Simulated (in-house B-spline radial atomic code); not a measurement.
# Ts²⁺: excited configurations in jj coupling, part 2 of 2

Aim: the energies of several excited configurations of Ts²⁺ above a reference configuration, each from its own self-consistent run.

Calculated with an in-house B-spline radial atomic code; Dirac-Coulomb Hartree-Fock. Aim: the energies of several excited configurations of Ts²⁺ above a reference configuration, each from its own self-consistent run. Earlier steps stand in the parts before.

### 5 Run with 1s2 2s2 2p6 3s2 3p6 3d10 4s2 4p6 4d10 4f14 5s2 5p6 5d10 5f-6 5f+7 6s2 6p6 6d10 7s2 7p+3 8d-1

Settings of the run:

```ini
Z = 117
electrons = 115.0
configuration = 1s2 2s2 2p6 3s2 3p6 3d10 4s2 4p6 4d10 4f14 5s2 5p6 5d10 5f-6 5f+7 6s2 6p6 6d10 7s2 7p+3 8d-1
hamiltonian = dirac
method = hf
spin_polarised = False
nucleus = fermi
rms_radius = 6.128898200322215
mass_number = 294
atomic_mass = 294.21084
speed_of_light = 137.035999084
```

From the record:

```text
status: converged
scf [iteration, energy, orbital gradient]:
  - [1, -53470.1611377, 4.98]
  - [2, -53484.2184268, 0.376]
  - [3, -53484.9493117, 0.156]
  - [4, -53485.0451956, 0.0649]
  - [5, -53485.0590234, 0.0135]
  - [6, -53485.0601542, 0.000902]
  - [7, -53485.0601671, 0.000201]
  - [8, -53485.0601683, 4.46e-05]
  - [9, -53485.0601683, 3.76e-06]
  - [10, -53485.0601683, 4.12e-07]
energy [hartree]: {"total": -53485.0601683, "kinetic": 80621.9707432, "nuclear": -151912.464203, "coulomb": 18538.8643682, "exact_exchange": -733.431076801}
breit [hartree]: {"gaunt": 106.0295, "retardation": -10.52551, "frequency_dependence": -3.083495}
qed [hartree]: {"uehling": -43.66929, "wichmann_kroll": 2.81287}
recoil [hartree]: 0.04429058
orbitals [hartree, bohr; first row names the columns]:
  - ["name", "occ", "eps", "<r>"]
  - ["1s1/2", 2.0, -7989.41, 0.0089872]
  - ["2s1/2", 2.0, -1671.1381, 0.036796]
  - ["2p1/2", 2.0, -1633.2722, 0.028065]
  - ["2p3/2", 4.0, -1117.6112, 0.042393]
  - ["3s1/2", 2.0, -458.3831, 0.098375]
  - ["3p1/2", 2.0, -438.92885, 0.090415]
  - ["3p3/2", 4.0, -312.46412, 0.11588]
  - ["3d3/2", 4.0, -281.22488, 0.098633]
  - ["3d5/2", 6.0, -261.04252, 0.10535]
  - ["4s1/2", 2.0, -137.62685, 0.21136]
  - ["4p1/2", 2.0, -127.7719, 0.20633]
  - ["4p3/2", 4.0, -90.890829, 0.25143]
  - ["4d3/2", 4.0, -75.384123, 0.24249]
  - ["4d5/2", 6.0, -69.714768, 0.25414]
  - ["4f5/2", 6.0, -49.476868, 0.23309]
  - ["4f7/2", 8.0, -47.786099, 0.23875]
  - ["5s1/2", 2.0, -39.654551, 0.41682]
  - ["5p1/2", 2.0, -35.040024, 0.42161]
  - ["5p3/2", 4.0, -24.15719, 0.5059]
  - ["5d3/2", 4.0, -17.319908, 0.52946]
  - ["5d5/2", 6.0, -15.735925, 0.55331]
  - ["5f5/2", 6.0, -7.4056993, 0.6146]
  - ["5f7/2", 7.0, -7.0374856, 0.62804]
  - ["6s1/2", 2.0, -9.7394538, 0.82525]
  - ["6p1/2", 2.0, -7.8622661, 0.86749]
  - ["6p3/2", 4.0, -5.1572783, 1.0669]
  - ["6d3/2", 4.0, -2.7085855, 1.248]
  - ["6d5/2", 6.0, -2.4585616, 1.3287]
  - ["7s1/2", 2.0, -2.1039011, 1.7857]
  - ["7p3/2", 3.0, -1.090362, 2.5046]
  - ["8d3/2", 1.0, -0.26378041, 7.7496]
sum_r [bohr^k]: {"-1": 1299.827, "1": 66.50346, "2": 135.8174}
energy_minus_base [hartree]: 6.56113613
```

Run time: 2.1 s. Hardware: 1 thread, shared host.

### 6 Run with 1s2 2s2 2p6 3s2 3p6 3d10 4s2 4p6 4d10 4f14 5s2 5p6 5d10 5f14 6s2 6p6 6d10 7s2 7p+2 11p+1

Settings of the run:

```ini
Z = 117
electrons = 115.0
configuration = 1s2 2s2 2p6 3s2 3p6 3d10 4s2 4p6 4d10 4f14 5s2 5p6 5d10 5f14 6s2 6p6 6d10 7s2 7p+2 11p+1
hamiltonian = dirac
method = hf
spin_polarised = False
nucleus = fermi
rms_radius = 6.128898200322215
mass_number = 294
atomic_mass = 294.21084
speed_of_light = 137.035999084
```

From the record:

```text
status: converged
scf [iteration, energy, orbital gradient]:
  - [1, -53476.462946, 4.98]
  - [2, -53489.4498137, 0.401]
  - [3, -53490.0280979, 0.156]
  - [4, -53490.104295, 0.0642]
  - [5, -53490.1157393, 0.0126]
  - [6, -53490.1165958, 0.00107]
  - [7, -53490.1166031, 6.93e-05]
  - [8, -53490.1166032, 2.84e-05]
  - [9, -53490.1166033, 4.27e-06]
  - [10, -53490.1166033, 5.42e-07]
energy [hartree]: {"total": -53490.1166033, "kinetic": 80623.7934464, "nuclear": -151969.169408, "coulomb": 18590.4551991, "exact_exchange": -735.195840691}
breit [hartree]: {"gaunt": 106.0117, "retardation": -10.52305, "frequency_dependence": -3.082172}
qed [hartree]: {"uehling": -43.6674, "wichmann_kroll": 2.812749}
recoil [hartree]: 0.04428505
orbitals [hartree, bohr; first row names the columns]:
  - ["name", "occ", "eps", "<r>"]
  - ["1s1/2", 2.0, -7988.9096, 0.0089872]
  - ["2s1/2", 2.0, -1670.6053, 0.036795]
  - ["2p1/2", 2.0, -1632.749, 0.028064]
  - ["2p3/2", 4.0, -1117.0719, 0.042393]
  - ["3s1/2", 2.0, -457.81101, 0.098375]
  - ["3p1/2", 2.0, -438.35654, 0.090414]
  - ["3p3/2", 4.0, -311.89557, 0.11588]
  - ["3d3/2", 4.0, -280.64789, 0.098632]
  - ["3d5/2", 6.0, -260.48053, 0.10535]
  - ["4s1/2", 2.0, -137.06778, 0.21138]
  - ["4p1/2", 2.0, -127.21108, 0.20636]
  - ["4p3/2", 4.0, -90.342575, 0.25148]
  - ["4d3/2", 4.0, -74.832043, 0.24253]
  - ["4d5/2", 6.0, -69.16978, 0.25422]
  - ["4f5/2", 6.0, -48.917505, 0.23317]
  - ["4f7/2", 8.0, -47.24775, 0.23857]
  - ["5s1/2", 2.0, -39.14717, 0.41728]
  - ["5p1/2", 2.0, -34.524928, 0.42209]
  - ["5p3/2", 4.0, -23.70785, 0.50712]
  - ["5d3/2", 4.0, -16.851294, 0.53126]
  - ["5d5/2", 6.0, -15.343483, 0.55547]
  - ["5f5/2", 6.0, -6.9795355, 0.62024]
  - ["5f7/2", 8.0, -6.6345913, 0.63429]
  - ["6s1/2", 2.0, -9.4200719, 0.83179]
  - ["6p1/2", 2.0, -7.559069, 0.87623]
  - ["6p3/2", 4.0, -4.9381822, 1.0837]
  - ["6d3/2", 4.0, -2.5532086, 1.2826]
  - ["6d5/2", 6.0, -2.3259556, 1.3656]
  - ["7s1/2", 2.0, -2.0414875, 1.8247]
  - ["7p3/2", 2.0, -1.1117717, 2.5903]
  - ["11p3/2", 1.0, -0.10603022, 21.037]
sum_r [bohr^k]: {"-1": 1300.311, "1": 78.73216, "2": 557.325}
energy_minus_base [hartree]: 1.50470119
```

It took 3.7 s on 1 thread, shared host.

### 7 Run with 1s2 2s2 2p6 3s2 3p6 3d10 4s2 4p6 4d10 4f14 5s2 5p6 5d-4 5d+5 5f14 6s2 6p6 6d10 6g-1 7s2 7p-2 7p+1

Settings of the run:

```ini
Z = 117
electrons = 115.0
configuration = 1s2 2s2 2p6 3s2 3p6 3d10 4s2 4p6 4d10 4f14 5s2 5p6 5d-4 5d+5 5f14 6s2 6p6 6d10 6g-1 7s2 7p-2 7p+1
hamiltonian = dirac
method = hf
spin_polarised = False
nucleus = fermi
rms_radius = 6.128898200322215
mass_number = 294
atomic_mass = 294.21084
speed_of_light = 137.035999084
```

From the record:

```text
status: converged
scf [iteration, energy, orbital gradient]:
  - [1, -53462.347081, 4.98]
  - [2, -53475.5679995, 0.382]
  - [3, -53477.0741972, 0.162]
  - [4, -53477.1482721, 0.066]
  - [5, -53477.15929, 0.0132]
  - [6, -53477.160138, 0.00143]
  - [7, -53477.1601508, 0.000233]
  - [8, -53477.1601519, 4.89e-05]
  - [9, -53477.160152, 6.96e-06]
  - [10, -53477.160152, 1.09e-06]
energy [hartree]: {"total": -53477.160152, "kinetic": 80617.9705475, "nuclear": -151899.571722, "coulomb": 18537.1682101, "exact_exchange": -732.727187256}
breit [hartree]: {"gaunt": 106.0084, "retardation": -10.51997, "frequency_dependence": -3.080782}
qed [hartree]: {"uehling": -43.67284, "wichmann_kroll": 2.813124}
recoil [hartree]: 0.04428961
orbitals [hartree, bohr; first row names the columns]:
  - ["name", "occ", "eps", "<r>"]
  - ["1s1/2", 2.0, -7989.5467, 0.0089872]
  - ["2s1/2", 2.0, -1671.2711, 0.036795]
  - ["2p1/2", 2.0, -1633.4232, 0.028064]
  - ["2p3/2", 4.0, -1117.7291, 0.042392]
  - ["3s1/2", 2.0, -458.43796, 0.098371]
  - ["3p1/2", 2.0, -438.99487, 0.090409]
  - ["3p3/2", 4.0, -312.51217, 0.11587]
  - ["3d3/2", 4.0, -281.28426, 0.098624]
  - ["3d5/2", 6.0, -261.09692, 0.10535]
  - ["4s1/2", 2.0, -137.64965, 0.21136]
  - ["4p1/2", 2.0, -127.80674, 0.20632]
  - ["4p3/2", 4.0, -90.91119, 0.25143]
  - ["4d3/2", 4.0, -75.415305, 0.24246]
  - ["4d5/2", 6.0, -69.723253, 0.25441]
  - ["4f5/2", 6.0, -49.500679, 0.23306]
  - ["4f7/2", 8.0, -47.819541, 0.23844]
  - ["5s1/2", 2.0, -39.628594, 0.41657]
  - ["5p1/2", 2.0, -35.039126, 0.42128]
  - ["5p3/2", 4.0, -24.074314, 0.5057]
  - ["5d3/2", 4.0, -17.29798, 0.52904]
  - ["5d5/2", 5.0, -15.757893, 0.55563]
  - ["5f5/2", 6.0, -7.374598, 0.61342]
  - ["5f7/2", 8.0, -6.9574011, 0.62784]
  - ["6s1/2", 2.0, -9.6793407, 0.82463]
  - ["6p1/2", 2.0, -7.8214715, 0.86465]
  - ["6p3/2", 4.0, -5.0881625, 1.0698]
  - ["6d3/2", 4.0, -2.6763544, 1.2657]
  - ["6d5/2", 6.0, -2.3980587, 1.3299]
  - ["6g7/2", 1.0, -0.12543313, 14.564]
  - ["7s1/2", 2.0, -2.1124595, 1.787]
  - ["7p1/2", 2.0, -1.5727706, 1.9925]
  - ["7p3/2", 1.0, -1.1043984, 2.5476]
sum_r [bohr^k]: {"-1": 1299.717, "1": 72.49457, "2": 303.3717}
energy_minus_base [hartree]: 14.4611524
```

Run time: 2.4 s. Hardware: 1 thread, shared host.

### 8 Energies above the reference

This closing draws on all 2 parts.

| net move | configuration | energy above the reference (eV) | largest <r> (bohr) |
| --- | --- | --- | --- |
| 2×7p1/2 → 11p3/2, 7p3/2 | 1s2 2s2 2p6 3s2 3p6 3d10 4s2 4p6 4d10 4f14 5s2 5p6 5d10 5f14 6s2 6p6 6d10 7s2 7p+2 11p+1 | 40.945 | 21.0 |
| 6p3/2, 2×7p1/2 → 6g9/2, 2×7p3/2 | 1s2 2s2 2p6 3s2 3p6 3d10 4s2 4p6 4d10 4f14 5s2 5p6 5d10 5f14 6s2 6p-2 6p+3 6d10 6g+1 7s2 7p+3 | 140.44 | 14.5 |
| 5f7/2, 2×7p1/2 → 2×7p3/2, 8d3/2 | 1s2 2s2 2p6 3s2 3p6 3d10 4s2 4p6 4d10 4f14 5s2 5p6 5d10 5f-6 5f+7 6s2 6p6 6d10 7s2 7p+3 8d-1 | 178.54 | 7.75 |
| 5f7/2, 2×7p1/2 → 2×7p3/2, 8g7/2 | 1s2 2s2 2p6 3s2 3p6 3d10 4s2 4p6 4d10 4f14 5s2 5p6 5d10 5f-6 5f+7 6s2 6p6 6d10 7s2 7p+3 8g-1 | 183.79 | 28.4 |
| 5d5/2 → 6g7/2 | 1s2 2s2 2p6 3s2 3p6 3d10 4s2 4p6 4d10 4f14 5s2 5p6 5d-4 5d+5 5f14 6s2 6p6 6d10 6g-1 7s2 7p-2 7p+1 | 393.51 | 14.6 |
| 5d5/2, 7p1/2 → 7g7/2, 7p3/2 | 1s2 2s2 2p6 3s2 3p6 3d10 4s2 4p6 4d10 4f14 5s2 5p6 5d-4 5d+5 5f14 6s2 6p6 6d10 7s2 7p-1 7p+2 7g-1 | 406.17 | 21.0 |

**Reading.** At the bottom stands 2×7p1/2 → 11p3/2, 7p3/2 (40.945 eV), at the top 5d5/2, 7p1/2 → 7g7/2, 7p3/2 (406.17 eV). 6 of them lie more than 2 % above the ionisation threshold that Koopmans' theorem gives (22.086 eV), where such states can decay by emitting an electron. Two partly filled shells share a symmetry and can mix in the average, which may lower the energy, for: 2×7p1/2 → 11p3/2, 7p3/2; 6p3/2, 2×7p1/2 → 6g9/2, 2×7p3/2. These are averages over configurations, without correlation, not spectroscopic levels.
